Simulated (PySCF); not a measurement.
# CaF (SMILES [F][Ca]): U-r2SCAN/STO-3G

What is the vertical ionisation energy of CaF at U-r2SCAN/STO-3G? 

Program for the calculation: PySCF 2.14.0.

13 further runs of the same task are left out: 1 that didn't finish, 12 set aside as unsound or not needed.

### Step 1. The molecule

CaF: 2 atoms, total charge 0, spin state doublet. SMILES: `[F][Ca]`. Geometry: a GFN2-xTB relaxation, a rough one for these elements and not checked as a minimum.

Bond lengths: F1–Ca2 1.853 Å.

### Step 2. The energy at U-r2SCAN/STO-3G

Contents of run.py:

```python
from pyscf import gto, dft

mol = gto.M(
    atom=[
    ('F', (0.000000, 0.000000, 0.000000)),
    ('Ca', (0.000000, 0.000000, 1.852950)),
],
    max_memory=1860,
    spin=1,
    basis='sto-3g',
    verbose=3,
)

calc0 = dft.UKS(mol)
calc0.xc = 'r2scan'
calc0.grids.level = 5
calc0.conv_tol = 1e-10
calc0.kernel()
if not calc0.converged:
    calc0 = calc0.newton().run(calc0.mo_coeff, calc0.mo_occ)

energy = calc0.e_tot
print('E(%s) = %.9f' % ('R2SCAN', energy))
```

Launch:

```bash
$ OMP_NUM_THREADS=1 python run.py
```

Log:

```text
WARN: HOMO 0.0832639319456978 >= LUMO 0.0751868295698075

WARN: HOMO 0.0220628549813572 >= LUMO 0.0168043062606591

converged SCF energy = -768.979245963171  <S^2> = 0.75784466  2S+1 = 2.0078293
E(R2SCAN) = -768.979245963
```

Wall time 5.4 s (1 thread of Arm Neoverse V2, shared host); peak memory 0.19 GiB.

### Step 3. The singlet cation, same level

Contents of input.py:

```python
from pyscf import gto, dft

system = gto.M(
    atom='''
F    0.000000   0.000000   0.000000
Ca   0.000000   0.000000   1.852950
''',
    basis='sto-3g',
    charge=1,
    verbose=4,
    spin=0,
    max_memory=1860,
)

myscf = dft.RKS(system)
myscf.xc = 'r2scan'
myscf.grids.level = 5
myscf.conv_tol = 1e-10
myscf.kernel()
if not myscf.converged:
    myscf = myscf.newton().run(myscf.mo_coeff, myscf.mo_occ)

e_final = myscf.e_tot
print('Final energy', e_final)
```

Launch:

```bash
$ OMP_NUM_THREADS=1 python input.py
```

Log:

```text
PySCF version 2.14.0

[INPUT] num. atoms = 2
[INPUT] num. electrons = 28
[INPUT] charge = 1
[INPUT] spin (= nelec alpha-beta = 2S) = 0
[INPUT] symmetry False subgroup None
[INPUT] Mole.unit = angstrom
[INPUT] Symbol           X                Y                Z      unit          X                Y                Z       unit  Magmom
[INPUT]  1 F      0.000000000000   0.000000000000   0.000000000000 AA    0.000000000000   0.000000000000   0.000000000000 Bohr   0.0
[INPUT]  2 Ca     0.000000000000   0.000000000000   1.852950000000 AA    0.000000000000   0.000000000000   3.501568022513 Bohr   0.0

nuclear repulsion = 51.4055414153647
number of shells = 10
number of NR pGTOs = 54
number of NR cGTOs = 18
basis = sto-3g
ecp = {}

[... 58 lines left out ...]
converged SCF energy = -768.802844028576
Final energy -768.8028440285763
```

Run time: 2.3 s. Hardware: 1 thread of Arm Neoverse V2, shared host; peak memory 0.17 GiB.

### Step 4. What came out

Level: U-r2SCAN/STO-3G.

| quantity | value |
| --- | --- |
| doublet CaF: total energy | -768.97925 Eh |
| doublet CaF: dipole moment | 0.56 D |
| doublet CaF: HOMO energy (highest over α and β) | -1.78 eV |
| doublet CaF: LUMO energy (lowest over α and β) | -0.21 eV |
| doublet CaF: ⟨S²⟩ | 0.758 |
| singlet cation: total energy | -768.80284 Eh |
| singlet cation: HOMO energy | -9.45 eV |
| singlet cation: LUMO energy | -7.36 eV |
| singlet cation: HOMO–LUMO gap | 2.09 eV |
| vertical ionisation energy (to the singlet cation) | 4.800 eV |

What this shows: The vertical ionisation energy comes to 4.80 eV (463 kJ/mol). Only the singlet of the ionised species was computed; a triplet could lie lower. In a minimal basis such a difference can be off by several eV, whatever the method.
